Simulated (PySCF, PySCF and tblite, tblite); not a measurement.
# C5H12S2: a path driven as rotation about a bond, and NMR exchange

How fast is rotation about a bond in C5H12S2 (`CSSCC(C)C`), and when do the exchanging lines merge?

Programs: PySCF 2.14.0 with density-fitted response routines of our own, and tblite 0.8.0. All values are computed, except where a source is named. Atoms count from 0 throughout.

## 1. The molecule as given

19 atoms, charge 0, multiplicity 1; geometry from: force field or distance geometry start.

Bonds of the start (Å): C0–H7 1.10, C0–H8 1.09, C0–H9 1.08, C0–S1 1.81, C3–C4 1.53, C3–H10 1.09, C3–H11 1.11, C4–C5 1.53, C4–C6 1.54, C4–H12 1.10, C5–H13 1.09, C5–H14 1.09, C5–H15 1.10, C6–H16 1.09, C6–H17 1.09, C6–H18 1.09, S1–S2 2.04, S2–C3 1.84.

## 2. GFN2-xTB relaxation, start minimum

Job settings and geometry (Å):

```
{"job": {"xc": "GFN2-xTB", "basis": "xTB", "kind": "relax"}, "charge": 0, "multiplicity": 1}
C      3.603600     0.158100     0.165900
S      2.859700    -1.182900     1.118600
S      1.134800    -1.557800     0.095800
C     -0.014300    -0.311500     0.799300
C     -1.416700    -0.387700     0.184800
C     -2.383100     0.497800     0.973800
C     -1.422000     0.055600    -1.293900
H      2.948600     1.042500     0.176600
H      3.787500    -0.161200    -0.860900
H      4.546200     0.441200     0.622600
H      0.407200     0.680200     0.669800
H     -0.090000    -0.520800     1.884600
H     -1.796700    -1.414400     0.244900
H     -2.422600     0.174700     2.019100
H     -3.394500     0.451800     0.566300
H     -2.064300     1.548200     0.971800
H     -2.441200     0.048000    -1.687500
H     -1.026700     1.061600    -1.402300
H     -0.825300    -0.614200    -1.909300
```

Run with:

```console
$ OMP_NUM_THREADS=1 python ens_run.py task.json out
```

The driver reads the study from task.json and runs its stages one after another.

Log:

```text
step      E/eV     max force
  0    -634.89835    0.880
  1    -634.92588    0.307
  2    -634.93278    0.187
  3    -634.93727    0.146
  4    -634.94006    0.142
  5    -634.94274    0.144
  6    -634.94505    0.107
  7    -634.94706    0.112
  8    -634.94877    0.117
  9    -634.95018    0.098
 10    -634.95125    0.080
 11    -634.95204    0.067
 12    -634.95267    0.074
 13    -634.95326    0.055
 14    -634.95376    0.051
 15    -634.95413    0.042
 16    -634.95442    0.046
 17    -634.95467    0.042
 18    -634.95489    0.038
 19    -634.95508    0.034
 20    -634.95526    0.034
 21    -634.95547    0.034
 22    -634.95571    0.038
 23    -634.95592    0.029
 24    -634.95606    0.027
 25    -634.95617    0.025
 26    -634.95627    0.024
 27    -634.95640    0.026
 28    -634.95654    0.034
 29    -634.95667    0.038
 30    -634.95680    0.027
 31    -634.95693    0.031
 32    -634.95707    0.025
 33    -634.95722    0.039
 34    -634.95736    0.037
 35    -634.95746    0.020
 36    -634.95753    0.021
 37    -634.95759    0.018
 38    -634.95766    0.022
 39    -634.95771    0.017
 40    -634.95775    0.016
 41    -634.95778    0.011
 42    -634.95780    0.015
 43    -634.95784    0.019
 44    -634.95789    0.018
 45    -634.95794    0.014
 46    -634.95798    0.013
 47    -634.95801    0.014
 48    -634.95805    0.015
 49    -634.95808    0.015
 50    -634.95811    0.012
 51    -634.95813    0.013
 52    -634.95815    0.011
 53    -634.95817    0.012
 54    -634.95819    0.011
 55    -634.95821    0.012
 56    -634.95824    0.015
 57    -634.95827    0.017
 58    -634.95832    0.022
 59    -634.95837    0.023
 60    -634.95843    0.016
 61    -634.95847    0.018
 62    -634.95852    0.018
 63    -634.95857    0.021
 64    -634.95861    0.017
 65    -634.95864    0.010
 66    -634.95865    0.007
 67    -634.95866    0.007
 68    -634.95867    0.011
 69    -634.95870    0.013
 70    -634.95873    0.016
 71    -634.95877    0.018
 72    -634.95882    0.017
 73    -634.95889    0.021
 74    -634.95898    0.024
 75    -634.95907    0.020
 76    -634.95914    0.017
 77    -634.95918    0.013
 78    -634.95920    0.012
 79    -634.95923    0.011
 80    -634.95925    0.006
 81    -634.95925    0.004
 82    -634.95926    0.004
 83    -634.95926    0.004
 84    -634.95926    0.005
 85    -634.95927    0.005
 86    -634.95927    0.004
 87    -634.95928    0.004
 88    -634.95928    0.004
 89    -634.95928    0.004
 90    -634.95928    0.004
 91    -634.95929    0.005
 92    -634.95929    0.005
 93    -634.95929    0.004
 94    -634.95930    0.005
 95    -634.95930    0.005
 96    -634.95931    0.006
 97    -634.95931    0.008
 98    -634.95932    0.009
 99    -634.95934    0.013
100    -634.95936    0.013
101    -634.95939    0.013
102    -634.95942    0.015
103    -634.95946    0.019
104    -634.95950    0.021
105    -634.95953    0.014
106    -634.95954    0.007
107    -634.95955    0.006
108    -634.95956    0.008
109    -634.95957    0.009
110    -634.95958    0.007
111    -634.95958    0.006
112    -634.95959    0.007
113    -634.95960    0.010
114    -634.95961    0.014
115    -634.95964    0.017
116    -634.95968    0.018
117    -634.95972    0.018
118    -634.95978    0.022
119    -634.95985    0.025
120    -634.95992    0.024
121    -634.95999    0.019
122    -634.96007    0.020
123    -634.96014    0.024
124    -634.96022    0.021
125    -634.96028    0.025
126    -634.96033    0.027
127    -634.96040    0.022
128    -634.96052    0.021
129    -634.96060    0.022
130    -634.96074    0.027
131    -634.96086    0.028
132    -634.96097    0.032
133    -634.96106    0.021
134    -634.96117    0.029
135    -634.96128    0.033
136    -634.96137    0.026
137    -634.96144    0.029
138    -634.96154    0.032
139    -634.96161    0.025
140    -634.96168    0.019
141    -634.96174    0.021
142    -634.96183    0.021
143    -634.96191    0.020
144    -634.96197    0.024
145    -634.96206    0.017
146    -634.96214    0.019
147    -634.96221    0.018
148    -634.96227    0.032
149    -634.96234    0.021
150    -634.96241    0.016
151    -634.96249    0.019
152    -634.96254    0.020
153    -634.96268    0.028
154    -634.96289    0.032
155    -634.96286    0.075
156    -634.96328    0.027
157    -634.96347    0.027
158    -634.96002    0.243
159    -634.96374    0.029
160    -634.96387    0.020
161    -634.96392    0.094
162    -634.96427    0.019
163    -634.96444    0.025
164    -634.96385    0.130
165    -634.96472    0.025
166    -634.96488    0.030
167    -634.96223    0.221
168    -634.96521    0.025
169    -634.96544    0.026
170    -634.96103    0.290
171    -634.96577    0.022
172    -634.96604    0.024
173    -634.96191    0.289
174    -634.96646    0.025
175    -634.96682    0.030
176    -634.96175    0.318
177    -634.96730    0.030
178    -634.96769    0.036
179    -634.96114    0.342
180    -634.96822    0.040
181    -634.96864    0.044
182    -634.96207    0.360
183    -634.96930    0.044
184    -634.96979    0.054
185    -634.96240    0.353
186    -634.97061    0.058
187    -634.97118    0.062
188    -634.96498    0.375
189    -634.97230    0.057
190    -634.97301    0.064
191    -634.96635    0.371
192    -634.97436    0.076
193    -634.97518    0.070
194    -634.97006    0.356
195    -634.97692    0.058
196    -634.97791    0.063
197    -634.97329    0.344
198    -634.97988    0.072
199    -634.98100    0.074
200    -634.97769    0.327
201    -634.98348    0.052
202    -634.98485    0.063
203    -634.98235    0.337
204    -634.98799    0.082
205    -634.98966    0.072
206    -634.98827    0.317
207    -634.99374    0.065
208    -634.99571    0.061
209    -634.99619    0.317
210    -635.00072    0.075
211    -635.00272    0.059
212    -635.00213    0.332
213    -635.00677    0.067
214    -635.00820    0.067
215    -635.00887    0.243
216    -635.01147    0.083
217    -635.01248    0.084
218    -635.01495    0.099
219    -635.01602    0.078
220    -635.01697    0.074
221    -635.01797    0.058
222    -635.01865    0.054
223    -635.01918    0.054
224    -635.01972    0.055
225    -635.02029    0.044
226    -635.02083    0.043
227    -635.02129    0.037
228    -635.02172    0.041
229    -635.02223    0.052
230    -635.02284    0.053
231    -635.02364    0.060
232    -635.02413    0.049
233    -635.02465    0.046
234    -635.02514    0.038
235    -635.02561    0.050
236    -635.02589    0.042
237    -635.02608    0.029
238    -635.02623    0.032
239    -635.02640    0.041
240    -635.02659    0.045
241    -635.02677    0.032
242    -635.02693    0.032
243    -635.02709    0.030
244    -635.02727    0.038
245    -635.02744    0.035
246    -635.02757    0.023
247    -635.02769    0.026
248    -635.02781    0.039
249    -635.02794    0.038
250    -635.02807    0.022
251    -635.02822    0.028
252    -635.02841    0.039
253    -635.02865    0.048
254    -635.02892    0.043
255    -635.02914    0.031
256    -635.02933    0.031
257    -635.02951    0.041
258    -635.02968    0.038
259    -635.02983    0.027
260    -635.02996    0.028
261    -635.03009    0.038
262    -635.03025    0.047
263    -635.03042    0.038
264    -635.03057    0.023
265    -635.03069    0.023
266    -635.03080    0.035
267    -635.03089    0.044
268    -635.03101    0.033
269    -635.03117    0.032
270    -635.03131    0.040
271    -635.03144    0.040
272    -635.03156    0.031
273    -635.03167    0.025
274    -635.03176    0.025
275    -635.03185    0.024
276    -635.03193    0.021
277    -635.03201    0.016
278    -635.03208    0.018
279    -635.03216    0.022
280    -635.03222    0.018
281    -635.03226    0.016
282    -635.03229    0.014
283    -635.03232    0.014
284    -635.03234    0.015
285    -635.03237    0.011
286    -635.03240    0.013
287    -635.03244    0.017
288    -635.03249    0.024
289    -635.03254    0.020
290    -635.03257    0.011
291    -635.03258    0.010
292    -635.03261    0.014
293    -635.03263    0.019
294    -635.03266    0.014
295    -635.03268    0.009
296    -635.03269    0.012
297    -635.03272    0.016
298    -635.03274    0.018
299    -635.03276    0.009
300    -635.03277    0.008
301    -635.03279    0.009
302    -635.03280    0.014
303    -635.03282    0.015
304    -635.03284    0.010
305    -635.03285    0.007
306    -635.03286    0.006
307    -635.03287    0.008
308    -635.03287    0.009
309    -635.03288    0.007
310    -635.03289    0.004
311    -635.03289    0.004
312    -635.03289    0.004
313    -635.03289    0.004
314    -635.03289    0.002
```

Gain 0.135 eV; displacement 1.33 Å root mean square.

## 3. Relaxed scan, rotation

Job settings and geometry (Å):

```
{"job": {"xc": "GFN2-xTB", "basis": "xTB", "coordinate": [["t", [2, 3, 4, 5], 0.1111111111111111], ["t", [2, 3, 4, 6], 0.1111111111111111], ["t", [2, 3, 4, 12], 0.1111111111111111], ["t", [10, 3, 4, 5], 0.1111111111111111], ["t", [10, 3, 4, 6], 0.1111111111111111], ["t", [10, 3, 4, 12], 0.1111111111111111], ["t", [11, 3, 4, 5], 0.1111111111111111], ["t", [11, 3, 4, 6], 0.1111111111111111], ["t", [11, 3, 4, 12], 0.1111111111111111]], "kind": "drive"}, "charge": 0, "multiplicity": 1}
C      3.467347    -0.503828     0.861102
S      2.152443    -1.291134    -0.131104
S      1.383118     0.279554    -1.154790
C      0.047888     0.867270    -0.045137
C     -1.080174    -0.143992     0.111625
C     -2.051114     0.337001     1.188206
C     -1.803501    -0.357941    -1.213847
H      3.026893     0.188822     1.571778
H      4.155796     0.009325     0.197837
H      3.973796    -1.306642     1.385479
H     -0.304929     1.785502    -0.513419
H      0.503084     1.108768     0.915768
H     -0.642517    -1.097045     0.432710
H     -1.543862     0.460292     2.142769
H     -2.853243    -0.385196     1.317669
H     -2.489836     1.291554     0.904340
H     -2.572281    -1.118976    -1.106896
H     -2.274404     0.566635    -1.542361
H     -1.104309    -0.680719    -1.981720
```

Log:

```text
point  coordinate     E/eV
  0     37.800     -635.01178
  1     22.800     -634.97053
  2      7.600     -634.94038
  3     -7.500     -634.93022
  4    -22.600     -634.94970
  5    -37.600     -634.95837
  6    -52.700     -634.98745
  7    -67.200     -634.97522
```

The highest point is number 3, 1.9 kcal/mol above the first.

## 4. Nudged elastic band, leg 1

The job, as its differences from that of step 3:

```diff
@@ -1,2 +1,2 @@
-{"job": {"xc": "GFN2-xTB", "basis": "xTB", "coordinate": [["t", [2, 3, 4, 5], 0.1111111111111111], ["t", [2, 3, 4, 6], 0.1111111111111111], ["t", [2, 3, 4, 12], 0.1111111111111111], ["t", [10, 3, 4, 5], 0.1111111111111111], ["t", [10, 3, 4, 6], 0.1111111111111111], ["t", [10, 3, 4, 12], 0.1111111111111111], ["t", [11, 3, 4, 5], 0.1111111111111111], ["t", [11, 3, 4, 6], 0.1111111111111111], ["t", [11, 3, 4, 12], 0.1111111111111111]], "kind": "drive"}, "charge": 0, "multiplicity": 1}
+{"job": {"xc": "GFN2-xTB", "basis": "xTB", "kind": "neb"}, "charge": 0, "multiplicity": 1}
 C      3.467347    -0.503828     0.861102
```

Log:

```text
image   E - E0 / eV
  0       0.0000
  1       0.0479
  2       0.0935
  3       0.1060
  4       0.0890
  5       0.0735
  6       0.0359
```

The highest point is number 3, 2.4 kcal/mol above the first.

## 5. Saddle search, leg 1

Job settings and geometry (Å):

```
{"job": {"xc": "GFN2-xTB", "basis": "xTB", "kind": "saddle"}, "charge": 0, "multiplicity": 1}
C      3.283839    -0.247506     1.281859
S      2.026485    -1.253330     0.417565
S      1.629633    -0.226896    -1.286165
C      0.079631     0.680598    -0.912394
C     -1.078217    -0.237586    -0.507294
C     -1.340662    -0.142196     0.995263
C     -2.344568     0.106048    -1.287720
H      2.834889     0.636228     1.724852
H      4.068417     0.024826     0.584354
H      3.679639    -0.897036     2.055818
H     -0.128543     1.200225    -1.847334
H      0.304881     1.418358    -0.142825
H     -0.799930    -1.269902    -0.747435
H     -0.443916    -0.386997     1.557810
H     -2.125835    -0.835284     1.287132
H     -1.657361     0.865193     1.259146
H     -3.155176    -0.555977    -0.991601
H     -2.651540     1.130202    -1.084311
H     -2.181664    -0.008971    -2.356717
```

Log:

```text
step      E/eV     max force
  0    -634.92687   0.0566
  1    -634.93382   0.0841
  2    -634.93759   0.0824
  3    -634.93902   0.1258
  4    -634.93854   0.1286
  5    -634.93758   0.1454
  6    -634.93899   0.0452
  7    -634.93731   0.0399
  8    -634.93509   0.0612
  9    -634.93226   0.0835
 10    -634.93426   0.1402
 11    -634.93911   0.0720
 12    -634.93916   0.1348
 13    -634.94073   0.0124
 14    -634.94218   0.0184
 15    -634.94315   0.0181
 16    -634.94322   0.0175
 17    -634.94210   0.0251
 18    -634.94073   0.0171
 19    -634.94009   0.0471
 20    -634.94114   0.0118
 21    -634.94099   0.0094
 22    -634.94052   0.0253
 23    -634.94096   0.0046
 24    -634.94085   0.0105
 25    -634.94070   0.0119
 26    -634.93982   0.0096
 27    -634.93859   0.0193
 28    -634.93767   0.0188
 29    -634.93702   0.0322
 30    -634.93713   0.0073
 31    -634.93715   0.0017
lowest wavenumbers (cm-1): -53.9 37.4 77.9 107.8 144.7 223.4
```

Point group C1; 1 imaginary mode, 54i cm⁻¹, carried by C5, C6, C3. Steps downhill from it reached both ends.

## 6. Shieldings, start: PBE0/pcSseg-1

Job settings and geometry (Å):

```
{"job": {"kind": "nmr", "xc": "PBE0", "basis": "pcSseg-1", "pop": false}, "charge": 0, "multiplicity": 1}
C      3.467347    -0.503828     0.861102
S      2.152443    -1.291134    -0.131104
S      1.383118     0.279554    -1.154790
C      0.047888     0.867270    -0.045137
C     -1.080174    -0.143992     0.111625
C     -2.051114     0.337001     1.188206
C     -1.803501    -0.357941    -1.213847
H      3.026893     0.188822     1.571778
H      4.155796     0.009325     0.197837
H      3.973796    -1.306642     1.385479
H     -0.304929     1.785502    -0.513419
H      0.503084     1.108768     0.915768
H     -0.642517    -1.097045     0.432710
H     -1.543862     0.460292     2.142769
H     -2.853243    -0.385196     1.317669
H     -2.489836     1.291554     0.904340
H     -2.572281    -1.118976    -1.106896
H     -2.274404     0.566635    -1.542361
H     -1.104309    -0.680719    -1.981720
```

Log:

```text
coarse grid: 16120 points
cycle   1  E = -993.4762571938  dE =  5.406e-01  |g| = 3.839e-01  |ddm| = 3.819e+00
cycle   2  E = -993.4741866764  dE =  2.071e-03  |g| = 4.045e-01  |ddm| = 7.069e-01
cycle   3  E = -993.5163880378  dE = -4.220e-02  |g| = 4.601e-02  |ddm| = 3.734e-01
cycle   4  E = -993.5168714460  dE = -4.834e-04  |g| = 2.149e-02  |ddm| = 9.436e-02
cycle   5  E = -993.5169837780  dE = -1.123e-04  |g| = 5.215e-03  |ddm| = 2.872e-02
cycle   6  E = -993.5169900068  dE = -6.229e-06  |g| = 1.427e-03  |ddm| = 5.447e-03
final grid: 144000 points
cycle   7  E = -993.5644624666  dE = -4.033e-05  |g| = 1.004e-02  |ddm| = 3.033e-02
cycle   8  E = -993.5644458351  dE =  1.663e-05  |g| = 1.276e-02  |ddm| = 2.046e-02
cycle   9  E = -993.5644876512  dE = -4.182e-05  |g| = 8.518e-04  |ddm| = 1.261e-02
cycle  10  E = -993.5644878388  dE = -1.876e-07  |g| = 2.296e-04  |ddm| = 1.285e-03
cycle  11  E = -993.5644878507  dE = -1.195e-08  |g| = 5.600e-05  |ddm| = 2.274e-04
cycle  12  E = -993.5644878514  dE = -6.848e-10  |g| = 1.949e-05  |ddm| = 7.221e-05
converged SCF energy = -993.5644878514

GIAO shielding tensors (ppm)
atom      isotropic    diamagn.    paramagn.     s11        s22        s33       span
  0 C      159.969     252.070     -92.101    128.446    162.942    188.519     60.073
  1 S      514.015    1057.776    -543.761    333.443    471.495    737.106    403.664
  2 S      443.946    1057.085    -613.139    294.479    393.498    643.861    349.382
  3 C      136.599     252.430    -115.831    118.761    135.389    155.648     36.887
  4 C      157.329     245.994     -88.665    146.472    159.864    165.650     19.179
  5 C      162.363     246.751     -84.389    145.305    153.714    188.069     42.764
  6 C      165.501     247.677     -82.175    150.383    158.944    187.177     36.794
  7 H       29.260      31.328      -2.068     23.481     28.948     35.352     11.871
  8 H       29.449      29.299       0.150     24.650     27.334     36.362     11.713
  9 H       29.986      28.859       1.127     24.695     26.262     39.001     14.306
 10 H       30.107      33.046      -2.939     25.153     29.310     35.858     10.705
 11 H       29.132      33.453      -4.321     22.455     31.262     33.678     11.223
 12 H       29.702      32.443      -2.741     25.025     29.611     34.470      9.445
 13 H       30.706      30.261       0.445     25.912     28.833     37.373     11.461
 14 H       30.415      29.378       1.037     25.876     27.785     37.584     11.708
 15 H       31.020      30.157       0.863     27.426     28.701     36.933      9.507
 16 H       30.827      29.929       0.898     26.654     27.847     37.980     11.326
 17 H       31.470      30.739       0.732     28.133     28.583     37.694      9.561
 18 H       29.606      30.383      -0.777     23.402     30.947     34.469     11.066
```

Wall time 21 s (1 thread of Intel Xeon 6975P-C, shared host); peak memory 0.86 GiB.

Key values: HOMO -6.82 eV, LUMO -0.06 eV; dipole 2.07 D.

(Part 1 of 3 ends here.)
